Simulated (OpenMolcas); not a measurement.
# C, step by step

We compute a series of 9 runs (ROHF/def2-SVP, CASSCF(4,4)/def2-SVP, CASPT2(4,4)/def2-SVP, CASPT2[IPEA 0](4,4)/def2-SVP, SC-NEVPT2(4,4)/def2-SVP, PC-NEVPT2(4,4)/def2-SVP, MC-PDFT[tPBE](4,4)/def2-SVP, MC-PDFT[ftPBE](4,4)/def2-SVP, and more) of C. 

Program for the calculation: OpenMolcas 26.06.

70 further runs of the same task are left out: 70 set aside as unsound or not needed.

### 1 A single-point energy at ROHF/def2-SVP (run 1)

step1.input

```
* C Hartree-Fock

&GATEWAY
 BasLib = $CurrDir
 Coord
 1
 angstrom
 C        0.000000       0.000000       0.000000
 Basis = def2-SVP
 Group = NoSym

&SEWARD

&SCF
 UHF
 Spin = 3
 PrOrbitals = 1

&RASSCF
 FileOrb = $Project.UnaOrb
 Spin = 3
 Nactel = 2 0 0
 Inactive = 2
 Ras2 = 2
 OutOrbitals = Canonical
 OrbListing = Few
```

The basis set def2-SVP is read from a file made from the Basis Set Exchange's data (not shown).

Run with:

```sh
$ export MOLCAS_MEM=1860
$ pymolcas step1.input > step1.log
```

Standard output:

```text
--- Start Module: gateway ---

                                              &GATEWAY

                       available to each process: 1.9 GB of memory, 1 thread

 Basis Set     1 Label: C.DEF2-SVP
 Basis set is read from library:.
 basistype.tbl is not found

++    Symmetry information:
      ---------------------

                    Character Table for C1

                             E
                    a        1  x, y, xy, Rz, z, xz, Ry, yz, Rx, I
--

++    Basis set information:
      ----------------------

      Basis set label: C.DEF2-SVP.........

      Electronic valence basis set:
      ------------------
      Associated Effective Charge   6.000000 au
      Associated Actual Charge      6.000000 au
      Nuclear Model: Point charge

      Shell  nPrim  nBasis  Cartesian Spherical Contaminant
         s       7       3        X
         p       4       2        X
         d       1       1                 X
--

++    Molecular structure info:
      -------------------------

                    ************************************************
                    **** Cartesian Coordinates / bohr, angstrom ****
                    ************************************************

     Center  Label                x              y              z                     x              y              z
        1      C1               0.000000       0.000000       0.000000              0.000000       0.000000       0.000000
--

            Nuclear Potential Energy              0.00000000 au

--- Stop Module: gateway /rc=_RC_ALL_IS_WELL_ ---

--- Start Module: seward ---

                                              &SEWARD

                       available to each process: 1.9 GB of memory, 1 thread

               SEWARD will generate:
                  Multipole Moment integrals up to order  2
                  Kinetic Energy integrals
                  Nuclear Attraction integrals (point charge)
                  One-Electron Hamiltonian integrals
                  Velocity integrals
                  Orbital angular momentum around (  0.0000   0.0000   0.0000 )
                  Velocity quadrupole around (  0.0000   0.0000   0.0000 )
                  Two-Electron Repulsion integrals

                   Integrals are discarded if absolute value <: 1.00E-14
                   Integral cutoff threshold is set to       <: 1.00E-16

            Nuclear Potential Energy              0.00000000 au

      Basis set specifications :
      Symmetry species         a
      Basis functions           14

--- Stop Module: seward /rc=_RC_ALL_IS_WELL_ ---

--- Start Module: scf ---

                                                &SCF

                       available to each process: 1.9 GB of memory, 1 thread

++    Input section:
      --------------

      Header of the integral files:

      Cartesian coordinates in angstrom:
      -----------------------------------------------------
      No.  Label        X            Y            Z
      -----------------------------------------------------
       1   C1         0.00000000   0.00000000   0.00000000
      -----------------------------------------------------
      Nuclear repulsion energy =    0.00000000
--

++    Orbital specifications:
      -----------------------

      Symmetry species               1
                                     a
      Frozen orbitals                0
      Start temperature = 0.500
      End temperature   = 0.010
      Temperature Factor= 0.460
      Deleted orbitals               0
      Total number of orbitals      14
      Number of basis functions     14
--

      Molecular charge                           0.000

++    Optimization specifications:
      ----------------------------

      SCF Algorithm: Conventional USCF
      D(i)-D(i-1) density differences are used
      Number of density matrices in core                 5
      Maximum number of NDDO SCF iterations            400
      Maximum number of HF SCF iterations              400
      Threshold for SCF energy change             1.00E-09
      Threshold for density matrix                1.00E-04
      Threshold for Fock matrix                   1.50E-04
      Threshold for linear dependence             1.00E-09
      Threshold at which DIIS is turned on        1.50E-01
      Maximum depth in the DIIS procedure                5
      Maximum depth in the BFGS Hessian update          30
      Threshold at which QNR/C2DIIS is turned on  7.50E-02
      Threshold for Norm(delta) (QNR/C2DIIS)      1.00E-03
      All orbitals punched on: UHFORB
--

      Input vectors read from INPORB
      Orbital file label: *Guess orbitals

++ Convergence information
                               UHF SCF        iterations: Energy and convergence statistics

Iter     Tot. SCF        One-elec.       Two-elec.     Energy      Max Dij or  Max Fij      DNorm      TNorm      AccCon     Time
         Energy          Energy          Energy        Change      Delta Norm                                                in Sec.
   1   -36.994459932   -50.429939835    13.435479903   0.00E+00    1.27E-01*   1.82E-01*    2.79E+00   1.50E+01   None         0.
   2   -36.982163299   -49.423137484    12.440974185   1.23E-02*   1.22E-01*   1.36E-15     6.97E-01   1.44E+01   EDIIS        0.
   3   -37.296083543   -49.775283864    12.479200321  -3.14E-01*   8.41E-02*   6.02E-02*    7.13E-01   1.45E+01   EDIIS        0.
[... 9 lines of this table left out ...]
  13   -37.644509274   -50.367266295    12.722757022  -5.99E-03*   2.04E-02*   1.53E-02*    1.42E-01   1.48E+01   EDIIS        0.

       Fermi aufbau procedure completed!
      nOcc(alpha)=    4
      nOcc(beta) =    2

[... 7 lines left out ...]
       Convergence after  19 Iterations
[... 3 lines left out ...]
 *                                             SCF/KS-DFT Program, Final results                                             *
 *                                                       Final Results                                                       *
[... 72 lines left out ...]
      Title: Natural orbitals
[... 23 lines left out ...]
      Dipole Moment (debye):
[... 30 lines left out ...]
      Nuclear repulsion energy =    0.00000000
[... 40 lines left out ...]
      highest root included in the CI            1
      max. size of the explicit Hamiltonian      1
--

++    Optimization specifications:
      ----------------------------

      RASSCF algorithm: Conventional
      Maximum number of macro iterations       200
      Maximum number of SX iterations          100
      Threshold for RASSCF energy            1.000E-08
      Threshold for max MO rotation          1.000E-01
      Threshold for max BLB element          1.000E-04
      Level shift parameter                  5.000E-01
      Make Quasi-Newton update
--

      The MO-coefficients are taken from the file:
      step1.UnaOrb
      Title:UHF natural orbitals

      Total molecular charge    0.00

      ************************************************************************************************************************
      *                                            Wave function control section                                             *
      ************************************************************************************************************************

                                         RASSCF iterations: Energy and convergence statistics
                                         ----------------------------------------------------

          iter iter root      energy       change     param      element    value   shift minimum  type update hh:mm:ss
 Nr of preliminary CI iterations:   1
        1   1    6    1   -37.64110231    0.00E+00  -3.52E-03    2   5 1 -5.45E-03*  0.31   0.00    SX    NO    0:00:00
        2   1    6    1   -37.64115241   -5.01E-05*  1.17E-03    2   5 1 -2.74E-03*  0.31   0.00    SX    NO    0:00:00
        3   1    5    1   -37.64116126   -8.85E-06*  4.81E-04    2   5 1 -1.26E-03*  0.31   0.00    SX    NO    0:00:00
        4   1    5    1   -37.64116313   -1.87E-06* -2.15E-04    2   5 1 -5.75E-04*  0.31   0.00    SX    NO    0:00:00
        5   1    5    1   -37.64116354   -4.06E-07*  1.88E-04    2   5 1 -2.63E-04*  0.31   1.87    LS   YES    0:00:00
        6   1    4    1   -37.64116365   -1.13E-07* -3.68E-06    2   8 1  1.82E-05   0.31   1.00    QN   YES    0:00:00
        7   1    3    1   -37.64116365   -1.01E-10  -9.78E-07    2   8 1  4.08E-06   0.31   1.28    QN   YES    0:00:00
      Convergence after  7 iterations
        8   1    3    1   -37.64116365   -5.39E-12  -9.78E-07    1   5 1  2.95E-07   0.31   1.28    QN   YES    0:00:00

      ************************************************************************************************************************
                                                      Wave function printout:
                       occupation of active orbitals, and spin coupling of open shells (u,d: Spin up or down)
      ************************************************************************************************************************

      Note: transformation to natural orbitals
      has been made, which may change the order of the CSFs.

      printout of CI-coefficients larger than  0.05 for root  1
      energy=     -37.641164
      conf/sym  11     Coeff  Weight
             1  uu   1.00000 1.00000

      Natural orbitals and occupation numbers for root  1
      sym 1:   1.000000   1.000000

      ************************************************************************************************************************
      *                                                    Final results                                                     *
      ************************************************************************************************************************

++    Final optimization conditions:
      ------------------------------

      Average CI energy                             -37.64116365
      RASSCF energy for state  1                    -37.64116365
      Super-CI energy                                -0.00000000
      RASSCF energy change                           -0.00000000
      Max change in MO coefficients               8.477E-07
      Max non-diagonal density matrix element    -9.776E-07
      Maximum BLB matrix element                  2.954E-07
      (orbital pair   1,   5 in symmetry   1)
      Norm of electronic gradient            3.306E-07
--

      Final state energy(ies):
      ------------------------

::    RASSCF root number  1 Total energy:    -37.64116365

++    Molecular orbitals:
      -------------------

      All orbitals are eigenfunctions of the PT2 Fock matrix

      Molecular orbitals for symmetry species 1: a

      Orbital                 1         2         3         4         5
      Energy           -11.3232   -0.6917   -0.1305   -0.1305    0.0592

     1 C1     1s         0.9925   -0.2968    0.0000    0.0000    0.0000
[... 12 lines of this table left out ...]
    14 C1     3d2+      -0.0004   -0.0015   -0.0000    0.0000   -0.0000
--

      Von Neumann Entropy (Root   1) =  1.00000

      Mulliken population analysis for root number:  1
      -----------------------------------------------

++    Molecular charges:
      ------------------

      Mulliken charges per centre and basis function type
      ---------------------------------------------------

                C1
      1s       4.0000
      2px      0.0214
      2pz      0.9990
      2py      0.9796
      3d2+     0.0000
      3d1+     0.0000
      3d0      0.0000
      3d1-     0.0000
      3d2-     0.0000
      Total    6.0000

      N-E     -0.0000

      Total electronic charge=    6.000000

      Total            charge=   -0.000000
--

      Expectation values of various properties for root number:  1
      -----------------------------------------------------------

++    Molecular properties:
      ---------------------

      Charge (e):
                      =   -0.0000
      Dipole Moment (debye):
      Origin of the operator (angstrom)=    0.0000    0.0000    0.0000
                   X= -2.6388E-14               Y= -1.7548E-14               Z=  4.8226E-14           Total=  5.7707E-14
      Quadrupole Moment (debye*angstrom):
      Origin of the operator (angstrom)=    0.0000    0.0000    0.0000
                  XX= -4.8752E+00              XY=  2.7725E-01              XZ=  5.9812E-02              YY= -6.7538E+00
                  YZ=  8.6429E-03              ZZ= -6.7920E+00
      In traceless form (debye*angstrom)
                  XX=  1.8977E+00              XY=  4.1588E-01              XZ=  8.9718E-02              YY= -9.2021E-01
                  YZ=  1.2964E-02              ZZ= -9.7751E-01
--

      Mulliken spin population analysis for root number:  1
      ---------------------------------------------------

++    Molecular charges:
      ------------------

      Mulliken spin population per centre and basis function type
      ---------------------------------------------------

                C1
      1s       0.0000
      2px      0.0214
      2pz      0.9990
      2py      0.9796
      3d2+     0.0000
      3d1+     0.0000
      3d0      0.0000
      3d1-     0.0000
      3d2-     0.0000
      Total    2.0000

      Total electronic spin=    2.000000
--

      Canonical orbitals are written to the RASORB file
      Natural orbitals for root   1 are written to the RASORB.1 file
      Spin density orbitals for root   1 are written to the SPDORB.1 file

--- Stop Module: rasscf /rc=_RC_ALL_IS_WELL_ ---

.##################.
.# Happy landing! #.
.##################.

    Timing: Wall=2.83 User=2.24 System=0.50
```

Run time: 3.3 s. Hardware: 1 thread of Intel Xeon Platinum 8259CL at 2.50GHz (Skylake/Cascade Lake), shared host; peak memory 0.37 GiB.

### 2 The C atom: a single-point energy at CASSCF(4,4)/def2-SVP (run 2)

step2.inp

```
&gateway
  baslib=$CurrDir
  coord
  1
  angstrom
  C        0.000000       0.000000       0.000000
  basis=def2-SVP
  group=NoSym

&seward

&rasscf
  fileorb=$CurrDir/step1.RasOrb
  spin=3
  nactel=4 0 0
  inactive=1
  ras2=4
  orblisting=Few
```

The basis set def2-SVP is read from a file made from the Basis Set Exchange's data (not shown).

Run the same way, it converges to -37.66003 Eh (log not shown).

Run 3 isn't shown in full; the table further down has it.

### 3 The C atom: the energy at CASPT2[IPEA 0](4,4)/def2-SVP (run 4)

step4.inp

```
&gateway
 baslib
 $CurrDir
 coord
 1
 angstrom
 C        0.000000       0.000000       0.000000
 basis
 def2-SVP
 group
 NoSym

&seward

&rasscf
 fileorb
 $CurrDir/step2.RasOrb
 spin
 3
 nactel
 4 0 0
 inactive
 1
 ras2
 4
 orblisting
 Few

&caspt2
 ipea
 0
 imaginary
 0.1
 frozen
 1
```

The basis set def2-SVP is read from a file made from the Basis Set Exchange's data (not shown).

Run the same way, it converges to -37.70887 Eh (log not shown).

Runs 5 to 8 aren't shown in full; the table further down has their settings and results.

### 4 The C atom: a single-point energy at MRCI(4,4)/def2-SVP (run 9)

step9.input

```
* C MRCI
&GATEWAY
BasLib = $CurrDir
Coord
1
angstrom
C        0.000000       0.000000       0.000000
Basis = def2-SVP
Group = NoSym
&SEWARD
&RASSCF
FileOrb = $CurrDir/step2.RasOrb
Spin = 3
Nactel = 4 0 0
Inactive = 1
Ras2 = 4
OrbListing = Few
&MOTRA
LumOrb
Frozen = 1
&GUGA
Electrons = 4
Spin = 3
Inactive = 0
Active = 4
CIAll = 1
&MRCI
SDCI
```

The basis set def2-SVP is read from a file made from the Basis Set Exchange's data (not shown).

Run the same way, it converges to -37.71537 Eh (log not shown).

### 5 All runs side by side

```tsv
run	level	active rule	inactive	energy (Eh)	dipole moment (D) of the reference	wall time
1	ROHF/def2-SVP	–	–	-37.641164	0.00	3.3 s
2	CASSCF(4,4)/def2-SVP	full valence	1	-37.660035	0.00	2.2 s
3	CASPT2(4,4)/def2-SVP	full valence	1	-37.704552	0.00	2.2 s
4	CASPT2[IPEA 0](4,4)/def2-SVP	full valence	1	-37.708875	0.00	2.2 s
5	SC-NEVPT2(4,4)/def2-SVP	full valence	1	-37.703074	0.00	2.2 s
6	PC-NEVPT2(4,4)/def2-SVP	full valence	1	-37.703142	0.00	2.2 s
7	MC-PDFT[tPBE](4,4)/def2-SVP	full valence	1	-37.751250	0.00	2.4 s
8	MC-PDFT[ftPBE](4,4)/def2-SVP	full valence	1	-37.762509	0.00	2.4 s
9	MRCI(4,4)/def2-SVP	full valence	1	-37.715373	0.00	2.3 s
```

### 6 Outcome

| quantity | value |
| --- | --- |
| C atom, run 9: total energy | -37.71537 Eh |
| C atom, run 9: dipole moment (CASSCF density) | 0.00 D |

**Reading.** Below the ROHF energy at the same shape and in the same basis (def2-SVP): CASSCF(4,4) -18.9 mEh; CASPT2(4,4) -63.4 mEh; CASPT2[IPEA 0](4,4) -67.7 mEh; SC-NEVPT2(4,4) -61.9 mEh; PC-NEVPT2(4,4) -62.0 mEh; MRCI(4,4) -74.2 mEh. Active-space methods hold only the correlation inside their space unless a perturbation or CI step follows. All runs together took 22 s, the longest 3.3 s.
